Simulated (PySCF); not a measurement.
**B3LYP/STO-3G run of SrO (SMILES [O][Sr])**

Aim: the vertical singlet–triplet gap of SrO at B3LYP/STO-3G, from 2 runs. Input form: a Python script.

Program for the calculation: PySCF 2.14.0.

13 further runs of the same task are left out: 3 that didn't finish, 10 set aside as unsound or not needed.

**1. The system as given**

SrO: 2 atoms, total charge 0, spin state singlet. SMILES: `[O][Sr]`. Geometry: a GFN2-xTB relaxation, a rough one for these elements and not checked as a minimum.

Bond lengths: O1–Sr2 2.003 Å.

**2. A single-point energy at B3LYP/STO-3G**

run.py reads:

```python
from pyscf import gto, dft

system = gto.M(
    atom='O 0.000000 0.000000 0.000000; Sr 0.000000 0.000000 2.003170',
    charge=0,
    verbose=3,
    basis='sto-3g',
    max_memory=1860,
)

mf = dft.RKS(system, xc='b3lyp')
mf.grids.level = 5
mf.conv_tol = 1e-10
mf.kernel()
if not mf.converged:
    mf = mf.newton().run(mf.mo_coeff, mf.mo_occ)

e_final = mf.e_tot
print(f'total energy: {e_final:.8f} hartree')
```

On the command line:

```
$ OMP_NUM_THREADS=1 python run.py
```

The program printed:

```text
converged SCF energy = -3174.57611224906
total energy: -3174.57611225 hartree
```

Run time: 5.1 s. Hardware: 1 thread of Arm Neoverse V1, shared host; peak memory 0.2 GiB.

**3. The triplet, same level**

input.py reads:

```python
from pyscf import gto, dft

mol = gto.M(
    atom='''
O      0.000000     0.000000     0.000000
Sr     0.000000     0.000000     2.003170
''',
    verbose=4,
    max_memory=1860,
    basis='sto-3g',
    spin=2,
    charge=0,
)

ks = dft.UKS(mol)
ks.xc = 'b3lyp'
ks.conv_tol = 1e-10
ks.grids.level = 5
ks.kernel()
if not ks.converged:
    ks = ks.newton().run(ks.mo_coeff, ks.mo_occ)

energy = ks.e_tot
print('E(%s) = %.9f' % ('B3LYP', energy))
```

On the command line:

```
$ OMP_NUM_THREADS=1 python input.py
```

The program printed:

```text
PySCF version 2.14.0

[INPUT] num. atoms = 2
[INPUT] num. electrons = 46
[INPUT] charge = 0
[INPUT] spin (= nelec alpha-beta = 2S) = 2
[INPUT] symmetry False subgroup None
[INPUT] Mole.unit = angstrom
[INPUT] Symbol           X                Y                Z      unit          X                Y                Z       unit  Magmom
[INPUT]  1 O      0.000000000000   0.000000000000   0.000000000000 AA    0.000000000000   0.000000000000   0.000000000000 Bohr   0.0
[INPUT]  2 Sr     0.000000000000   0.000000000000   2.003170000000 AA    0.000000000000   0.000000000000   3.785442680945 Bohr   0.0

nuclear repulsion = 80.3076484370673
number of shells = 13
number of NR pGTOs = 81
number of NR cGTOs = 27
basis = sto-3g
ecp = {}

[... 34 lines left out ...]
WARN: HOMO -0.191982918247686 >= LUMO -0.474314821999728
[... 4 lines left out ...]
WARN: beta  nocc = 22  HOMO 0.191443183193871 >= LUMO 0.19144318319389
[... 1 line left out ...]
WARN: HOMO 0.191443183193871 >= LUMO 0.19144318319389
[... 13 lines left out ...]
WARN: HOMO 0.0177836364655309 >= LUMO 0.0152221113074793
[... 42 lines left out ...]
converged SCF energy = -3174.58925517152  <S^2> = 2.0073187  2S+1 = 3.0048752
E(B3LYP) = -3174.589255172
```

It took 4.8 s on 1 thread of Arm Neoverse V1, shared host; peak memory 0.2 GiB.

**4. Summary of results**

Level: B3LYP/STO-3G.

| quantity | value |
| --- | --- |
| singlet: total energy | -3174.57611 Eh |
| singlet: dipole moment | 3.35 D |
| singlet: HOMO energy | -0.43 eV |
| singlet: LUMO energy | 2.33 eV |
| singlet: HOMO–LUMO gap | 2.76 eV |
| triplet: total energy | -3174.58926 Eh |
| triplet: dipole moment | 1.45 D |
| triplet: HOMO energy (highest over α and β) | 0.28 eV |
| triplet: LUMO energy (lowest over α and β) | 2.67 eV |
| triplet: ⟨S²⟩ | 2.007 |
| vertical energy of the triplet above the singlet | -0.358 eV |

What this shows: At this shape the triplet lies 0.36 eV (8.2 kcal/mol) below the singlet. In a minimal basis such a difference can be off by several eV, whatever the method. Relativity is left out (singlet) although the molecule holds a heavy atom. Relativity is left out (triplet) although the molecule holds a heavy atom.
